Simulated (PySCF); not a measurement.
# C₆H₁₂N+: runs on many settings

Aim: see how C₆H₁₂N+ (`CC#CC[NH+](C)C`) answers to the choice of functional, basis, grid and SCF options, and what happens with inputs that are wrong on purpose.

Computed with PySCF 2.14.0, with density-fitted response routines of our own, on a single molecule, in the gas phase or a continuum. Atoms are numbered from 0 throughout.

1 further run of the same task is left out (set aside as unsound or not needed).

### 1 Starting geometry

19 atoms, charge 1, multiplicity 1; geometry from: GFN2-xTB.

Bonds of the start (Å): C0–C1 1.44, C1–C2 1.20, C2–C3 1.45, C3–N4 1.50, N4–C5 1.47, N4–C6 1.47, C0–H7 1.09, C0–H8 1.09, C0–H9 1.09, C3–H10 1.09, C3–H11 1.09, N4–H12 1.03, C5–H13 1.09, C5–H14 1.09, C5–H15 1.09, C6–H16 1.09, C6–H17 1.09, C6–H18 1.09.

### 2 Indirect couplings: PBE0/pcseg-1

What the job is given:

```
{"job": {"kind": "j", "xc": "PBE0", "basis": "pcseg-1"}, "charge": 1, "multiplicity": 1}
C      3.209823    -1.273632    -1.168500
C      1.985969    -0.547338    -0.975824
C      0.961204     0.058878    -0.820275
C     -0.266616     0.806565    -0.640586
N     -0.881580     0.505812     0.691744
C     -1.326232    -0.897387     0.754303
C     -1.980068     1.433974     1.003293
H      4.051083    -0.700529    -0.782145
H      3.362347    -1.453253    -2.231553
H      3.162265    -2.231870    -0.653149
H     -0.056212     1.878468    -0.696690
H     -0.990874     0.547508    -1.418353
H     -0.139797     0.628148     1.391611
H     -1.656334    -1.148653     1.760265
H     -2.153306    -1.051424     0.062826
H     -0.503618    -1.553395     0.472391
H     -2.746541     1.366880     0.232424
H     -1.614158     2.458465     1.047461
H     -2.427158     1.182036     1.963294
```

With the program's defaults for keys left out, this is: PBE0/pcseg-1 indirect spin-spin coupling, non-relativistic, gas phase.

On the command line:

```
$ OMP_NUM_THREADS=1 python probes_run.py task.json out
```

One launch serves the whole session: the jobs run in the order shown.

Output:

```text
coarse grid: 15024 points
cycle   1  E = -289.7912126205  dE =  1.091e+00  |g| = 4.820e-01  |ddm| = 4.677e+00
cycle   2  E = -289.7470261731  dE =  4.419e-02  |g| = 6.749e-01  |ddm| = 1.203e+00
cycle   3  E = -289.8474475970  dE = -1.004e-01  |g| = 1.244e-01  |ddm| = 6.638e-01
cycle   4  E = -289.8496838685  dE = -2.236e-03  |g| = 7.872e-02  |ddm| = 1.670e-01
cycle   5  E = -289.8511617140  dE = -1.478e-03  |g| = 1.314e-02  |ddm| = 7.178e-02
cycle   6  E = -289.8512011617  dE = -3.945e-05  |g| = 2.883e-03  |ddm| = 1.346e-02
cycle   7  E = -289.8512032120  dE = -2.050e-06  |g| = 4.092e-04  |ddm| = 3.632e-03
final grid: 142704 points
cycle   8  E = -289.8926119336  dE = -4.586e-05  |g| = 8.294e-03  |ddm| = 6.776e-02
cycle   9  E = -289.8926125270  dE = -5.934e-07  |g| = 8.297e-03  |ddm| = 1.744e-02
cycle  10  E = -289.8926300531  dE = -1.753e-05  |g| = 7.967e-04  |ddm| = 7.861e-03
cycle  11  E = -289.8926301806  dE = -1.276e-07  |g| = 3.300e-04  |ddm| = 9.770e-04
cycle  12  E = -289.8926302027  dE = -2.205e-08  |g| = 1.369e-04  |ddm| = 3.892e-04
cycle  13  E = -289.8926302072  dE = -4.550e-09  |g| = 3.022e-05  |ddm| = 1.478e-04
cycle  14  E = -289.8926302074  dE = -1.885e-10  |g| = 7.943e-06  |ddm| = 3.068e-05
converged SCF energy = -289.8926302074

Indirect spin-spin couplings (Hz)
  i      j    bonds     total        FC       PSO       DSO        SD
  0 C    1 C    1     77.486    79.443    -2.139     0.181         -
  0 C    2 C    2      7.917     8.274    -0.222    -0.134         -
  0 C    3 C    3      1.394     1.419     0.036    -0.061         -
  0 C    4 N    4      0.735     0.727    -0.004     0.012    -0.000
  0 C    7 H    1    147.006   145.602     0.840     0.564         -
  0 C    8 H    1    146.280   144.869     0.846     0.565         -
  0 C    9 H    1    145.428   143.981     0.875     0.572         -
  0 C   10 H    4     -1.448    -1.369     0.138    -0.217         -
  0 C   11 H    4     -1.420    -1.340     0.139    -0.219         -
  1 C    2 C    1    203.131   197.206     5.763     0.162         -
  1 C    3 C    2      9.748     9.959    -0.101    -0.111         -
  1 C    4 N    3     -3.122    -3.157     0.049     0.015    -0.029
  1 C    5 C    4      0.239     0.257    -0.001    -0.016         -
  1 C    6 C    4      0.391     0.358     0.098    -0.066         -
  1 C    7 H    2    -11.762   -11.462    -0.107    -0.193         -
  1 C    8 H    2    -11.570   -11.328    -0.060    -0.181         -
  1 C    9 H    2    -11.389   -11.132    -0.068    -0.188         -
  1 C   10 H    3      5.570     5.352     0.575    -0.357         -
  1 C   11 H    3      5.544     5.321     0.583    -0.360         -
  1 C   12 H    4     -0.232    -0.157    -0.058    -0.017         -
  1 C   15 H    5     -0.172    -0.021    -0.381     0.230         -
  1 C   18 H    5      0.463     0.502     0.203    -0.243         -
  2 C    3 C    1     92.908    94.363    -1.713     0.258         -
  2 C    4 N    2      2.092     1.979     0.074    -0.024     0.064
  2 C    5 C    3      0.897     0.889    -0.027     0.035         -
  2 C    6 C    3      4.028     4.093    -0.002    -0.064         -
  2 C    7 H    3      7.203     7.092     0.501    -0.390         -
  2 C    8 H    3      6.907     6.806     0.488    -0.386         -
  2 C    9 H    3      7.081     6.968     0.500    -0.388         -
  2 C   10 H    2    -11.764   -11.587    -0.140    -0.038         -
  2 C   11 H    2    -11.320   -11.149    -0.132    -0.039         -
  2 C   12 H    3      2.321     2.143    -0.086     0.263         -
  2 C   16 H    4     -0.216    -0.139     0.145    -0.222         -
  2 C   18 H    4      2.036     2.129     0.205    -0.297         -
  3 C    4 N    1    -11.500   -10.208    -0.323    -0.113    -0.856
  3 C    5 C    2     -0.458    -0.302    -0.164     0.009         -
  3 C    6 C    2      1.126     1.285    -0.163     0.005         -
  3 C    7 H    4     -2.060    -1.977     0.111    -0.194         -
  3 C    8 H    4     -1.884    -1.798     0.102    -0.188         -
  3 C    9 H    4     -1.576    -1.475     0.105    -0.205         -
  3 C   10 H    1    165.068   164.108     0.023     0.936         -
  3 C   11 H    1    167.755   166.838    -0.043     0.960         -
  3 C   12 H    2     -3.118    -3.184     0.189    -0.123         -
  3 C   13 H    3      7.013     7.193     0.309    -0.489         -
  3 C   14 H    3      1.752     1.744    -0.012     0.021         -
  3 C   15 H    3      2.135     2.093    -0.055     0.097         -
  3 C   16 H    3      2.021     1.975    -0.027     0.072         -
  3 C   17 H    3      1.178     1.142    -0.004     0.039         -
  3 C   18 H    3      8.383     8.550     0.317    -0.483         -
  4 N    5 C    1    -12.364   -11.216    -0.245    -0.100    -0.803
  4 N    6 C    1    -12.162   -10.963    -0.290    -0.097    -0.811
  4 N    7 H    5     -0.235    -0.254    -0.028     0.043     0.004
  4 N    8 H    5     -2.372    -2.393    -0.044     0.067    -0.002
  4 N    9 H    5     -2.036    -2.058    -0.014     0.027     0.010
  4 N   10 H    2     -0.339    -0.257    -0.112     0.008     0.022
  4 N   11 H    2      0.044     0.161    -0.118    -0.003     0.004
  4 N   12 H    1    -76.721   -75.116    -1.246    -0.457     0.098
  4 N   13 H    2     -0.256    -0.194    -0.124     0.043     0.019
  4 N   14 H    2      0.393     0.477    -0.109     0.027    -0.002
  4 N   15 H    2      0.156     0.259    -0.131     0.020     0.008
  4 N   16 H    2      0.527     0.638    -0.137     0.031    -0.006
  4 N   17 H    2     -0.243    -0.184    -0.119     0.044     0.015
  4 N   18 H    2     -0.068     0.014    -0.142     0.045     0.015
  5 C    6 C    2     -0.620    -0.411    -0.194    -0.015         -
  5 C    9 H    6      0.152     0.169    -0.027     0.010         -
  5 C   10 H    3      5.114     5.298     0.335    -0.519         -
  5 C   11 H    3      2.708     2.630     0.006     0.073         -
  5 C   12 H    2     -2.999    -2.996     0.238    -0.241         -
  5 C   13 H    1    148.372   147.491     0.172     0.710         -
  5 C   14 H    1    149.725   148.842     0.134     0.750         -
  5 C   15 H    1    148.838   147.979     0.105     0.754         -
  5 C   16 H    3      1.709     1.737     0.013    -0.041         -
  5 C   17 H    3      6.952     7.164     0.323    -0.536         -
  5 C   18 H    3      1.864     1.858    -0.009     0.015         -
  6 C   10 H    3      1.987     1.923    -0.019     0.083         -
  6 C   11 H    3      0.727     0.729     0.036    -0.038         -
  6 C   12 H    2     -2.902    -2.856     0.238    -0.284         -
  6 C   13 H    3      1.361     1.366     0.038    -0.043         -
  6 C   14 H    3      2.502     2.494     0.004     0.004         -
  6 C   15 H    3      7.424     7.624     0.328    -0.528         -
  6 C   16 H    1    151.504   150.620     0.168     0.716         -
  6 C   17 H    1    148.821   147.930     0.205     0.686         -
  6 C   18 H    1    147.998   147.110     0.202     0.687         -
  7 H    8 H    2    -16.258   -15.635     2.320    -2.942         -
  7 H    9 H    2    -15.820   -15.195     2.325    -2.950         -
  7 H   10 H    5      3.920     4.143     0.258    -0.480         -
  7 H   11 H    5      3.772     4.150     0.616    -0.994         -
  7 H   13 H    7     -0.216    -0.010     0.383    -0.590         -
  7 H   14 H    7     -0.270    -0.004     0.499    -0.765         -
  7 H   16 H    7     -0.206     0.010     0.413    -0.629         -
  7 H   18 H    7     -0.199    -0.014     0.355    -0.540         -
  8 H    9 H    2    -16.864   -16.250     2.306    -2.920         -
  8 H   10 H    5      0.261     0.554     0.425    -0.719         -
  8 H   11 H    5      3.141     3.361     0.248    -0.469         -
  8 H   12 H    6     -0.434    -0.172     0.407    -0.669         -
  8 H   13 H    7     -0.232     0.012     0.470    -0.715         -
  8 H   14 H    7     -0.182    -0.000     0.304    -0.485         -
  8 H   16 H    7     -0.204    -0.015     0.351    -0.540         -
  8 H   17 H    7     -0.191     0.007     0.365    -0.563         -
  8 H   18 H    7     -0.157     0.068     0.451    -0.676         -
  9 H   10 H    5      3.162     3.549     0.632    -1.019         -
  9 H   11 H    5      0.284     0.593     0.460    -0.768         -
  9 H   12 H    6     -0.216    -0.157    -0.062     0.003         -
  9 H   16 H    7     -0.214    -0.016     0.373    -0.571         -
  9 H   17 H    7     -0.214    -0.020     0.357    -0.551         -
 10 H   11 H    2    -15.009   -14.611     1.655    -2.052         -
 10 H   12 H    3      0.677     0.761     0.428    -0.512         -
 10 H   13 H    4      1.904     2.488     1.420    -2.004         -
 10 H   14 H    4     -0.739    -0.253     1.128    -1.614         -
 10 H   15 H    4     -0.491     0.094     1.254    -1.840         -
 10 H   17 H    4      0.302    -0.258    -1.100     1.660         -
 10 H   18 H    4     -0.476     0.034     1.160    -1.670         -
 11 H   12 H    3      8.050     9.056     2.366    -3.372         -
 11 H   13 H    4     -0.753    -0.221     1.215    -1.746         -
 11 H   14 H    4      0.212    -0.332    -1.045     1.589         -
 11 H   15 H    4     -0.229    -0.207     0.096    -0.118         -
 11 H   16 H    4      0.249    -0.214    -0.901     1.365         -
 11 H   17 H    4     -0.421    -0.169     0.607    -0.859         -
 11 H   18 H    4     -0.954    -0.444     1.156    -1.667         -
 12 H   13 H    3      2.094     2.145     0.221    -0.272         -
 12 H   14 H    3      9.403    10.477     2.415    -3.489         -
 12 H   15 H    3      1.337     1.408     0.293    -0.364         -
 12 H   16 H    3      9.871    10.962     2.428    -3.519         -
 12 H   17 H    3      1.955     2.027     0.250    -0.321         -
 12 H   18 H    3      1.376     1.564     0.427    -0.615         -
 13 H   14 H    2    -13.194   -12.584     1.876    -2.486         -
 13 H   15 H    2    -13.343   -12.730     1.864    -2.476         -
 13 H   16 H    4     -0.473    -0.173     0.596    -0.896         -
 13 H   17 H    4     -0.659    -0.122     1.133    -1.670         -
 14 H   15 H    2    -13.613   -13.047     1.764    -2.330         -
 14 H   17 H    4     -0.722    -0.147     1.234    -1.809         -
 14 H   18 H    4     -0.309    -0.155     0.285    -0.439         -
 15 H   16 H    4     -0.825    -0.293     1.150    -1.682         -
 15 H   17 H    4      2.618     3.211     1.408    -2.002         -
 15 H   18 H    4     -0.448     0.100     1.170    -1.719         -
 16 H   17 H    2    -13.392   -12.766     1.905    -2.531         -
 16 H   18 H    2    -13.757   -13.129     1.897    -2.524         -
 17 H   18 H    2    -13.439   -12.792     1.950    -2.597         -
```

Run time: 91 s. Hardware: 1 thread, shared host.

The basis is not made for couplings: without tight functions at the nuclei these values are rough.

A choice of the couplings up to four bonds, sorted by the number of bonds, with means over like pairs; isotopes 13C, 1H, 15N:

```tsv
pair	bonds	J (Hz)	Fermi contact (Hz)
C1–C2	1	203.1	197.2
C3–H10	1	166.4	165.5
C5–H13	1	149.2	148.3
C0–H7	1	146.2	144.8
C2–C3	1	92.9	94.4
C0–C1	1	77.5	79.4
N4–H12	1	-76.7	-75.1
N4–C5	1	-12.3	-11.1
C3–N4	1	-11.5	-10.2
H7–H8	2	-16.3	-15.7
H10–H11	2	-15.0	-14.6
H13–H14	2	-13.5	-12.8
C1–H7	2	-11.6	-11.3
C2–H10	2	-11.5	-11.4
C1–C3	2	9.7	10.0
C0–C2	2	7.9	8.3
C3–H12	2	-3.1	-3.2
C5–H12	2	-3.0	-2.9
C2–H7	3	7.1	7.0
C1–H10	3	5.6	5.3
H10–H12	3	4.4	4.9
H12–H13	3	4.3	4.8
C3–H13	3	3.7	3.8
C5–H16	3	3.6	3.7
C1–N4	3	-3.1	-3.2
C5–H10	3	2.6	2.6
C2–C5	3	2.5	2.5
C3–H7	4	-1.8	-1.8
C0–H10	4	-1.4	-1.4
```

The spin-dipole term was solved for some atoms only; pairs without it lack that part.

### 3 TDDFT and polarisability: PBE00/6-31G

Settings changed since step 2:

```diff
@@ -1,2 +1,2 @@
-{"job": {"kind": "j", "xc": "PBE0", "basis": "pcseg-1"}, "charge": 1, "multiplicity": 1}
+{"job": {"kind": "uv", "xc": "PBE00", "basis": "6-31G", "nstates": 6, "ntriplets": 5, "tda": false, "scf": {"max_cycle": 84}}, "charge": 1, "multiplicity": 3}
 C      3.209823    -1.273632    -1.168500
```

Level: PBE00/6-31G.

Output:

```text
KeyError: "LibXCFunctional: name 'PBE00' not found."
```

Wall time 0.9 s (1 thread, shared host).

Why it failed: No functional is called PBE00: the name is misspelt. Cure: type the name correctly.

[end of part 1 of 2]
